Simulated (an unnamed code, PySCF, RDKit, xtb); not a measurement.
**CuSi2H3Cl+: a search for the lowest isomer**

Task: start from the formula CuSi2H3Cl+ (charge +1), draw up candidate structures, narrow them down in stages, and characterise the one that lies lowest at 298.15 K.

The funnel: GFN2-xTB relaxations, single points with a density functional, relaxations at PBE-D3(BJ)/def2-SVP, harmonic vibrations, and a last energy at a higher level. All values are calculated.

7 further runs of the same task are left out: 7 set aside as unsound or not needed.

### Step 1. Possible bonding patterns

All bonding patterns within simple valence rules are listed by program: one Lewis structure each, at most two rings and one unusual centre or charged pair. O–O, O–halogen and N–halogen bonds and N–N–N chains are not drawn. That gives 8 candidates.

| label | SMILES | spin |
| --- | --- | --- |
| c100 | [SiH2+][Si+](Cl)[CuH-] | singlet |
| c223 | Cl[SiH+][SiH2][Cu] | singlet |
| c225 | [SiH2+][Cu-][SiH+]Cl | singlet |
| c263 | [SiH2+][SiH+][Cu-][Cl] | singlet |
| c358 | [SiH2+][Si@H](Cl)[Cu] | singlet |
| c625 | Cl[SiH+][SiH+][CuH-] | singlet |
| c705 | Cl[SiH2][SiH+][Cu] | singlet |
| c856 | [SiH3][Si+](Cl)[Cu] | singlet |

Candidates are built by distance geometry, with a force field where one applies, in up to four conformers (letters a to d). 16 starts with atoms placed at random are added, to find patterns that the rules miss.

### Step 2. Cheap relaxation of all starts

All 30 starts are relaxed the same way. One of them, c953 (atoms placed at random), in full:

start.xyz reads:

```xyz
7
c953
Cl     1.283690    -1.388690    -0.583130
Cu    -0.093820     0.907860     0.410050
Si    -0.507920    -0.547130    -1.671370
Si    -0.874030    -1.284120     1.688280
H      0.052770    -0.321390     1.187170
H      1.510790     1.435520    -0.146610
H     -0.810540    -1.426020    -0.065480
```

Command:

```
$ xtb start.xyz --gfn 2 --opt --chrg 1
```

Output, cut to the lines that bear on the results:

```text
* xtb version 6.7.1
[...]
          :  # basis functions                  43          :
[...]
          :  # electrons                        28          :
[...]
          :  Hamiltonian                  GFN2-xTB          :
[...]
          :  net charge                          1          :
          :  unpaired electrons                  0          :
[...]
   *** convergence criteria satisfied after 21 iterations ***
[...]
   *** GEOMETRY OPTIMIZATION CONVERGED AFTER 52 ITERATIONS ***
[...]
   *** convergence criteria satisfied after 3 iterations ***
[...]
         ::                     SUMMARY                     ::
         :::::::::::::::::::::::::::::::::::::::::::::::::::::
         :: total energy             -13.003315101541 Eh    ::
         :: gradient norm              0.000458704020 Eh/a0 ::
         :: HOMO-LUMO gap              0.505423177680 eV    ::
         ::.................................................::
         :: SCC energy               -13.031024206461 Eh    ::
         :: -> isotropic ES            0.115416825144 Eh    ::
         :: -> anisotropic ES         -0.013137649902 Eh    ::
         :: -> anisotropic XC         -0.091235420929 Eh    ::
         :: -> dispersion             -0.005785475975 Eh    ::
         :: repulsion energy           0.027709104920 Eh    ::
         :: add. restraining           0.000000000000 Eh    ::
         :: total charge               1.000000000012 e     ::
         :::::::::::::::::::::::::::::::::::::::::::::::::::::
[...]
        14        1.9999           -0.4965928             -13.5130 (HOMO)
        15        0.0001           -0.4780188             -13.0076 (LUMO)
[...]
          | TOTAL ENERGY              -13.003315101541 Eh   |
          | GRADIENT NORM               0.000458704020 Eh/α |
          | HOMO-LUMO GAP               0.505423177680 eV   |
           -------------------------------------------------
[...]
```

### Step 3. Distinct minima at GFN2-xTB

30 of the 30 relaxations converged; 4 ended on a minimum already found. 26 distinct structures remain, the lowest 22 here:

| label | start | SMILES after | spin | energy (kcal/mol) | note |
| --- | --- | --- | --- | --- | --- |
| c625c | drawn | [Cl][SiH][SiH][CuH] ‡ | singlet | 0.0 |  |
| c625a | drawn | [Cl][SiH][SiH][CuH] ‡ | singlet | 0.8 |  |
| c817 | random | [Cl][SiH][SiH][CuH] ‡ | singlet | 0.9 |  |
| c625b | drawn | [Cl][SiH][SiH][CuH] ‡ | singlet | 0.9 |  |
| c100b | drawn | [SiH2][Si]([Cl])[CuH] ‡ | singlet | 1.0 |  |
| c856a | drawn | [SiH3][Si+](Cl)[Cu] | singlet | 5.3 |  |
| c649 | random | [Cl][SiH][CuH].[SiH] ‡ | singlet | 9.1 | fell apart |
| c705a | drawn | Cl[SiH2][SiH+][Cu] | singlet | 10.1 |  |
| c223a | drawn | Cl[SiH+][SiH2][Cu] | singlet | 16.4 |  |
| c358a | drawn | [SiH2+][Si@H](Cl)[Cu] | singlet | 17.1 |  |
| c092 | random | [SiH][Cl][SiH][CuH] ‡ | singlet | 19.5 |  |
| c469 | random | [CuH].[SiH][SiH][Cl] ‡ | singlet | 22.1 | fell apart |
| c866 | random | [H][H][Cu][SiH][Si][Cl] ‡ | singlet | 23.7 |  |
| c263d | drawn | [SiH2][SiH][Cu][Cl] ‡ | singlet | 29.3 |  |
| c953 | random | [Cl][Si][CuH].[SiH2] ‡ | singlet | 31.9 | H-bridged |
| c951 | random | [SiH][SiH][Cu][ClH] ‡ | singlet | 37.3 |  |
| c685 | random | [ClH].[SiH][Si][CuH] ‡ | singlet | 38.6 | loosely bound |
| c938 | random | [ClH].[SiH][Si][CuH] ‡ | singlet | 38.6 | loosely bound |
| c040 | random | [H][H][CuH].[Si]1[Si][Cl]1 ‡ | singlet | 40.0 | fell apart |
| c225a | drawn | [SiH].[SiH][Cl][CuH] ‡ | singlet | 40.6 | fell apart |
| c159 | random | [ClH][CuH].[Si][SiH] ‡ | singlet | 40.7 | fell apart |
| c145 | random | [ClH].[SiH][Si][CuH] ‡ | singlet | 44.7 | fell apart |

‡ marks the bonded skeleton alone, with all bonds drawn single: no Lewis structure was assigned that passes a check against the bond lengths.

### Step 4. Second filter: single points

A choice of the minima (the low ones first, few conformers of a pattern, up to a cap) and the lowest that fell apart get a single point at r2SCAN-D4/def2-SVP on the tight-binding geometry, and one at HF/STO-3G for comparison. The lowest singlets are also tried as triplets at the same geometry (label ending in t). Within 25 kcal/mol but not screened, among others: c817, c625b. The first, c625c:

input.yaml reads:

```yaml
crystal:
  periodic: [false, false, false]
  atoms:
    - {symbol: Cl, position_ang: [0.945360, 5.122825, 0.545227]}
    - {symbol: Cu, position_ang: [0.685700, 0.967055, 3.569968]}
    - {symbol: Si, position_ang: [1.384862, 3.308227, -0.089191]}
    - {symbol: Si, position_ang: [0.809362, 1.468424, 1.308053]}
    - {symbol: H, position_ang: [2.050202, 3.454304, -1.391665]}
    - {symbol: H, position_ang: [0.513167, 0.630959, 0.098079]}
    - {symbol: H, position_ang: [0.582928, 0.549193, 5.069544]}
basis:
  gaussian: {orbitals: def2-SVP}
total_charge: 1
hamiltonian: {xc: r2scan, dispersion: d4}
scf: {lower_state_search: off}
output: {orbitals: {seedname: orbitals}}
```

Command:

```
$ dft run input.yaml --threads 1 --pin off --max-ram 2610MiB --events-out events.jsonl --progress --plain --runs-dir runs
```

Output, cut to the lines that bear on the results:

```text
Warning: RAYON_NUM_THREADS=1 ignored (pool sized by the plan → 1); use --threads N
Functional definition: r2SCAN
  name "r2SCAN"
[...]
1145 factors; their error is unknown
[...]
mean field -72940.14020748 eV, -2680.5007120221 hartree, gradient 2.9e-6 eV, S^2 0.000000; 0 other end points of the search recorded, 0 dependent functions left out
reference -72940.14022927 eV, -2680.5007128228 hartree; 38, 38 occupied and 62, 62 virtual orbitals, 1145 factors
Total energy: -72940.18615551 eV, -2680.5024005812 hartree
Checks for a lower state left out: stability, starts, cluster_reference, orbital_swaps, neighbouring_geometries, increment
```

Run time: 3.3 s. Hardware: 1 thread of Intel Xeon 6975P-C (Granite Rapids), shared host.

Relative energies in kcal/mol, each column from its lowest structure that stays in one piece:

| label | SMILES | spin | GFN2-xTB | HF/STO-3G | r2SCAN-D4/def2-SVP |
| --- | --- | --- | --- | --- | --- |
| c856a | [SiH3][Si+](Cl)[Cu] | singlet | 5.3 | 0.0 | 0.0 |
| c223a | Cl[SiH+][SiH2][Cu] | singlet | 16.4 | 6.0 | 8.0 |
| c705a | Cl[SiH2][SiH+][Cu] | singlet | 10.1 | 5.5 | 10.8 |
| c358a | [SiH2+][Si@H](Cl)[Cu] | singlet | 17.1 | 11.1 | 20.3 |
| c856at | [SiH3][Si+](Cl)[Cu] | triplet | – | – | 42.5 |
| c705at | Cl[SiH2][SiH+][Cu] | triplet | – | – | 45.7 |
| c649 | [Cl][SiH][CuH].[SiH] ‡ | singlet | 9.1 | 57.7 | 52.9 |
| c866 | [H][H][Cu][SiH][Si][Cl] ‡ | singlet | 23.7 | 105.9 | 53.2 |
| c223at | Cl[SiH+][SiH2][Cu] | triplet | – | – | 63.6 |
| c625c | [Cl][SiH][SiH][CuH] ‡ | singlet | 0.0 | 29.4 | 67.3 |
| c625a | [Cl][SiH][SiH][CuH] ‡ | singlet | 0.8 | 32.5 | 67.8 |
| c100b | [SiH2][Si]([Cl])[CuH] ‡ | singlet | 1.0 | 30.0 | 68.2 |
| c092 | [SiH][Cl][SiH][CuH] ‡ | singlet | 19.5 | 35.2 | 91.2 |

‡ marks the bonded skeleton alone, with all bonds drawn single: no Lewis structure was assigned that passes a check against the bond lengths.

Measured from c856a, GFN2-xTB misplaces c092 by 77 kcal/mol against r2SCAN-D4/def2-SVP, so minima dropped on its energies alone could hide the lowest isomer.

### Step 5. Third filter: density-functional geometries

3 candidates are relaxed at PBE-D3(BJ)/def2-SVP (chosen among the lowest in one piece). The first, c856a:

input.yaml reads:

```yaml
crystal:
  periodic: [false, false, false]
  atoms:
    - {symbol: Cl, position_ang: [3.893502, 0.381911, 0.590847]}
    - {symbol: Cu, position_ang: [1.002420, -1.255626, 2.170119]}
    - {symbol: Si, position_ang: [1.165677, 2.410573, -0.231748]}
    - {symbol: Si, position_ang: [1.905312, 0.425274, 0.910905]}
    - {symbol: H, position_ang: [0.202847, 1.996024, -1.255498]}
    - {symbol: H, position_ang: [2.312652, 3.092089, -0.839872]}
    - {symbol: H, position_ang: [0.525267, 3.264448, 0.772347]}
basis:
  gaussian:
    orbitals: def2-SVP
total_charge: 1
relax:
  f_tol: 0.003
scf:
  lower_state_search: "off"
hamiltonian:
  xc: {name: PBE}
  dispersion: d3bj
```

Command:

```
$ dft run input.yaml --threads 1 --pin off --max-ram 2610MiB --events-out events.jsonl --progress --plain --runs-dir runs
```

Output, cut to the lines that bear on the results:

```text
Warning: RAYON_NUM_THREADS=1 ignored (pool sized by the plan → 1); use --threads N
[...]
Functional definition: PBE
  name "PBE"
[...]
1145 factors; their error is unknown
[...]
mean field -72925.60706827 eV, -2679.9666290071 hartree, gradient 8.4e-6 eV, S^2 0.000000; 0 other end points of the search recorded, 0 dependent functions left out
[...]
reference -72925.60714333 eV, -2679.9666317654 hartree; 38, 38 occupied and 62, 62 virtual orbitals, 1145 factors
[...]
Atom 3 at     1.954231     0.480004     0.875149 Å, force     0.000607    -0.000079     0.000272 eV/Å
Atom 4 at     0.157957     1.888772    -1.219688 Å, force     0.000547    -0.000266    -0.000313 eV/Å
Atom 5 at     2.330543     3.113490    -0.855144 Å, force     0.000928     0.000366    -0.000272 eV/Å
Atom 6 at     0.480989     3.210284     0.855594 Å, force     0.000246    -0.000459    -0.000048 eV/Å
Dipole moment:    -0.563655    -0.169007     0.211198 e Å
Checks for a lower state left out: stability, starts, cluster_reference, orbital_swaps, neighbouring_geometries, increment
```

Run time: 11 s. Hardware: 1 thread of Intel Xeon 6975P-C (Granite Rapids), shared host.

Energy change by step (eV): 0.0000, -0.0921, -0.1164, -0.1182, -0.1196, -0.1199, -0.1205, -0.1205.

After the run. Bond lengths: Cl1–Si4 2.043 Å, Cu2–Si4 2.202 Å, Si3–Si4 2.380 Å, Si3–H5 1.502 Å, Si3–H6 1.496 Å, Si3–H7 1.502 Å. Angles: Cl1–Si4–Cu2 116.2°, Cl1–Si4–Si3 111.0°, Cu2–Si4–Si3 132.8°, Si4–Si3–H5 103.6°, Si4–Si3–H6 107.7°, Si4–Si3–H7 103.8°, H5–Si3–H6 114.5°, H5–Si3–H7 111.4°, H6–Si3–H7 114.5°.

### Step 6. The relaxed candidates

| label | spin | r2SCAN-D4/def2-SVP (kcal/mol) | PBE-D3(BJ)/def2-SVP, relaxed (kcal/mol) | time | note |
| --- | --- | --- | --- | --- | --- |
| c223a | singlet | 8.0 | 0.0 | 24 s | rearranged to [Cl][SiH]1[SiH2][Cu]1 ‡ |
| c856a | singlet | 0.0 | 3.8 | 11 s |  |
| c705a | singlet | 10.8 | 4.0 | 21 s | rearranged to [Cu][SiH]1[SiH2][Cl]1 ‡ |

‡ marks the bonded skeleton alone, with all bonds drawn single: no Lewis structure was assigned that passes a check against the bond lengths.

c223a: Bond lengths: Cl1–Si3 2.035 Å, Cu2–Si3 2.459 Å, Cu2–Si4 2.333 Å, Si3–Si4 2.243 Å, Si3–H5 1.497 Å, Si4–H6 1.496 Å, Si4–H7 1.494 Å. Some angles: Cl1–Si3–Cu2 107.8°, Cl1–Si3–Si4 122.1°, Cu2–Si3–Si4 59.3°, Si3–Cu2–Si4 55.7°, Cu2–Si4–Si3 65.0°, Cl1–Si3–H5 114.1°, Cu2–Si3–H5 104.4°, Si4–Si3–H5 123.8°, Cu2–Si4–H6 107.8°, Cu2–Si4–H7 110.1°.

c856a: Bond lengths: Cl1–Si4 2.043 Å, Cu2–Si4 2.202 Å, Si3–Si4 2.380 Å, Si3–H5 1.502 Å, Si3–H6 1.496 Å, Si3–H7 1.502 Å. Angles: Cl1–Si4–Cu2 116.2°, Cl1–Si4–Si3 111.0°, Cu2–Si4–Si3 132.8°, Si4–Si3–H5 103.6°, Si4–Si3–H6 107.7°, Si4–Si3–H7 103.8°, H5–Si3–H6 114.5°, H5–Si3–H7 111.4°, H6–Si3–H7 114.5°.

c705a: Bond lengths: Cl1–Si3 2.232 Å, Cu2–Si4 2.196 Å, Si3–Si4 2.307 Å, Si3–H5 1.493 Å, Si3–H6 1.493 Å, Si4–H7 1.504 Å. Angles: Cl1–Si3–Si4 63.3°, Cu2–Si4–Si3 127.6°, Cl1–Si3–H5 106.6°, Cl1–Si3–H6 106.9°, Si4–Si3–H5 120.9°, Si4–Si3–H6 122.1°, Cu2–Si4–H7 125.0°, Si3–Si4–H7 107.4°, H5–Si3–H6 116.6°.

### Step 7. Are they minima? Harmonic frequencies

The lowest few in one piece go on as finalists. Harmonic vibrations at PBE-D3(BJ)/def2-SVP test each finalist and give the zero-point energy and the thermal terms. The first, c223a:

input.yaml reads:

```yaml
basis:
  gaussian:
    orbitals: def2-SVP
crystal:
  periodic: [false, false, false]
  atoms:
    - {symbol: Cl, position_ang: [-3.553567, 2.678752, 0.452171]}
    - {symbol: Cu, position_ang: [-0.385074, 2.414898, -1.317435]}
    - {symbol: Si, position_ang: [-1.922389, 1.466531, 0.350949]}
    - {symbol: Si, position_ang: [-1.400289, 0.323197, -1.506867]}
    - {symbol: H, position_ang: [-1.119418, 1.417755, 1.613038]}
    - {symbol: H, position_ang: [-0.333205, -0.716125, -1.373326]}
    - {symbol: H, position_ang: [-2.356033, 0.318152, -2.654548]}
scf:
  lower_state_search: "off"
phonons: {}
hamiltonian:
  xc: {name: PBE}
  dispersion: d3bj
total_charge: 1
```

Command:

```
$ dft run input.yaml --threads 1 --pin off --max-ram 2610MiB --events-out events.jsonl --progress --plain --runs-dir runs
```

Output, cut to the lines that bear on the results:

```text
Warning: RAYON_NUM_THREADS=1 ignored (pool sized by the plan → 1); use --threads N
[... 2 set-up lines as earlier in the session ...]
[...]
1145 factors; their error is unknown
[...]
mean field -72925.88728151 eV, -2679.9769266536 hartree, gradient 2.3e-6 eV, S^2 0.000000; 0 other end points of the search recorded, 0 dependent functions left out
[...]
reference -72925.88734529 eV, -2679.9769289974 hartree; 38, 38 occupied and 62, 62 virtual orbitals, 1145 factors
[...]
Atom 5 at    -0.333205    -0.716125    -1.373326 Å, force    -0.000418    -0.000018    -0.000598 eV/Å
Atom 6 at    -2.356033     0.318152    -2.654548 Å, force    -0.000470     0.000434     0.000349 eV/Å
Dipole moment:     0.516445    -0.176533    -0.222869 e Å
Vibrations: 84.59 120.61 161.64 266.70 352.13 412.86 455.89 495.58 551.73 615.12 738.02 827.49 2195.18 2202.43 2243.34 cm⁻¹, zero-point energy 0.726752 eV
Checks for a lower state left out: stability, starts, cluster_reference, orbital_swaps, neighbouring_geometries, increment
```

It took 52 s on 1 thread of Intel Xeon 6975P-C (Granite Rapids), shared host.

### Step 8. c856a is a saddle point: moving off it

The lowest mode of c856a is imaginary, 47i cm⁻¹. The structure is pushed 0.25 Å along it and relaxed again.

input.yaml reads:

```yaml
crystal:
  periodic: [false, false, false]
  atoms:
    - {symbol: Cl, position_ang: [3.982557, 0.293090, 0.647587]}
    - {symbol: Cu, position_ang: [0.961581, -1.087814, 2.055971]}
    - {symbol: Si, position_ang: [1.157437, 2.431680, -0.242999]}
    - {symbol: Si, position_ang: [1.951376, 0.468900, 0.859609]}
    - {symbol: H, position_ang: [-0.024544, 1.937859, -1.053286]}
    - {symbol: H, position_ang: [2.299799, 3.006004, -1.039148]}
    - {symbol: H, position_ang: [0.705141, 3.310508, 0.923611]}
basis:
  gaussian:
    orbitals: def2-SVP
total_charge: 1
hamiltonian:
  xc: pbe
  dispersion: d3bj
scf:
  lower_state_search: "off"
relax:
  f_tol: 0.003
```

Command:

```
$ dft run input.yaml --threads 1 --pin off --max-ram 2610MiB --events-out events.jsonl --progress --plain --runs-dir runs
```

Output, cut to the lines that bear on the results:

```text
Warning: RAYON_NUM_THREADS=1 ignored (pool sized by the plan → 1); use --threads N
[...]
[... 2 set-up lines as earlier in the session ...]
[...]
1145 factors; their error is unknown
[...]
mean field -72925.71660446 eV, -2679.9706543878 hartree, gradient 1.8e-6 eV, S^2 0.000000; 0 other end points of the search recorded, 0 dependent functions left out
[...]
reference -72925.71667947 eV, -2679.9706571446 hartree; 38, 38 occupied and 62, 62 virtual orbitals, 1145 factors
[...]
Atom 3 at     1.909727     0.461127     0.872551 Å, force     0.000458    -0.002312     0.000893 eV/Å
Atom 4 at    -0.304085     2.171195    -0.605953 Å, force     0.000983     0.000295     0.000232 eV/Å
Atom 5 at     2.037021     2.521624    -1.443216 Å, force     0.000001     0.001073    -0.000903 eV/Å
Atom 6 at     1.335808     3.507009     0.747480 Å, force    -0.000682     0.000616    -0.001461 eV/Å
Dipole moment:    -0.535423    -0.334476    -0.021955 e Å
Checks for a lower state left out: stability, starts, cluster_reference, orbital_swaps, neighbouring_geometries, increment
```

It took 32 s on 1 thread of Intel Xeon 6975P-C (Granite Rapids), shared host.

The energy changes by -0.24 kcal/mol.

### Step 9. Thermal terms of the finalists

At 298.15 K and 1 atm, ideal gas, rigid rotor and harmonic oscillator:

| label | SMILES | spin | point group | lowest mode (cm⁻¹) | zero-point (kcal/mol) | G − E (kcal/mol) |
| --- | --- | --- | --- | --- | --- | --- |
| c223a | [Cl][SiH]1[SiH2][Cu]1 ‡ | singlet | C1 | 85 | 16.8 | -4.2 |
| c856a | [SiH3][Si+](Cl)[Cu] | singlet | Cs | 42 | 16.8 | -4.9 |
| c705a | [Cu][SiH]1[SiH2][Cl]1 ‡ | singlet | C1 | 94 | 17.2 | -3.7 |

Chiral structures get −RT ln 2 for their mirror image.

‡ marks the bonded skeleton alone, with all bonds drawn single: no Lewis structure was assigned that passes a check against the bond lengths.

### Step 10. Last filter: a higher level

Single points at CCSD(T)/def2-SVP + MP2/def2-TZVPP - MP2/def2-SVP on the refined geometries decide the order.

c223a, CCSD(T)/def2-SVP:

input.yaml reads:

```yaml
crystal:
  periodic: [false, false, false]
  atoms:
    - {symbol: Cl, position_ang: [-3.553567, 2.678752, 0.452171]}
    - {symbol: Cu, position_ang: [-0.385074, 2.414898, -1.317435]}
    - {symbol: Si, position_ang: [-1.922389, 1.466531, 0.350949]}
    - {symbol: Si, position_ang: [-1.400289, 0.323197, -1.506867]}
    - {symbol: H, position_ang: [-1.119418, 1.417755, 1.613038]}
    - {symbol: H, position_ang: [-0.333205, -0.716125, -1.373326]}
    - {symbol: H, position_ang: [-2.356033, 0.318152, -2.654548]}
basis:
  gaussian:
    orbitals: def2-SVP
total_charge: 1
correlation:
  method: ccsd_t
  frozen_orbitals: {Cu: 5, Cl: 5, H: 0, Si: 5}
```

Command:

```
$ dft run input.yaml --threads 1 --pin off --max-ram 2610MiB --events-out events.jsonl --progress --plain --runs-dir runs
```

Output, cut to the lines that bear on the results:

```text
Warning: RAYON_NUM_THREADS=1 ignored (pool sized by the plan → 1); use --threads N
Functional definition: HF
  name "HF"
[...]
993 factors; integrals over basis functions are off by at most 1.2e-3 eV
[...]
mean field -72851.88257079 eV, -2677.2573036970 hartree, gradient 1.3e-6 eV, S^2 0.000000; 1 other end points of the search recorded, 0 dependent functions left out; unrestricted orbitals would lower it
20 core orbitals not correlated, not the lowest: weight in the atoms' cores, before any rotation towards them, 1.000 or more for the frozen orbitals, at most 0.000 for the correlated occupied ones
reference -72851.88257079 eV, -2677.2573036970 hartree; 18, 18 occupied and 62, 62 virtual orbitals, 993 factors
second order -19.45623825 eV of doubles, -0.00000000 eV of singles
cycle   1  -18.11087383 eV  change     1.3e0 eV  update   2.0e-1
[...]
cycle  14  -19.31319610 eV  change   -1.6e-5 eV  update   2.0e-5
perturbative correction -0.86132360 eV, -0.0316530586 hartree
Total energy: -72872.05709049 eV, -2677.9987036211 hartree
```

Wall time 9.6 s (1 thread of Intel Xeon 6975P-C (Granite Rapids), shared host).

### Step 11. c223a at MP2/def2-TZVPP

input.yaml: that of step 10 with these lines changed.

```diff
@@ -11,7 +11,4 @@
 basis:
-  gaussian:
-    orbitals: def2-SVP
+  gaussian: {orbitals: def2-TZVPP}
 total_charge: 1
-correlation:
-  method: ccsd_t
-  frozen_orbitals: {Cu: 5, Cl: 5, H: 0, Si: 5}
+correlation: {method: mp2, frozen_orbitals: {Cu: 5, Cl: 5, H: 0, Si: 5}}
```

Command:

```
$ dft run input.yaml --threads 1 --pin off --max-ram 2610MiB --events-out events.jsonl --progress --plain --runs-dir runs
```

Output, cut to the lines that bear on the results:

```text
Warning: RAYON_NUM_THREADS=1 ignored (pool sized by the plan → 1); use --threads N
[... 2 set-up lines as earlier in the session ...]
[...]
1421 factors; integrals over basis functions are off by at most 1.0e-3 eV
[...]
mean field -72868.04946472 eV, -2677.8514260906 hartree, gradient 1.9e-6 eV, S^2 0.000000; 0 other end points of the search recorded, 0 dependent functions left out; unrestricted orbitals would lower it
20 core orbitals not correlated, not the lowest: weight in the atoms' cores, before any rotation towards them, 1.000 or more for the frozen orbitals, at most 0.000 for the correlated occupied ones
reference -72868.04946472 eV, -2677.8514260906 hartree; 18, 18 occupied and 194, 194 virtual orbitals, 1421 factors
second order -34.96810695 eV of doubles, -0.00000000 eV of singles
Total energy: -72903.01757167 eV, -2679.1364803189 hartree
```

It took 9 s on 1 thread of Intel Xeon 6975P-C (Granite Rapids), shared host; peak memory 0.55 GiB.

[end of part 1 of 2]
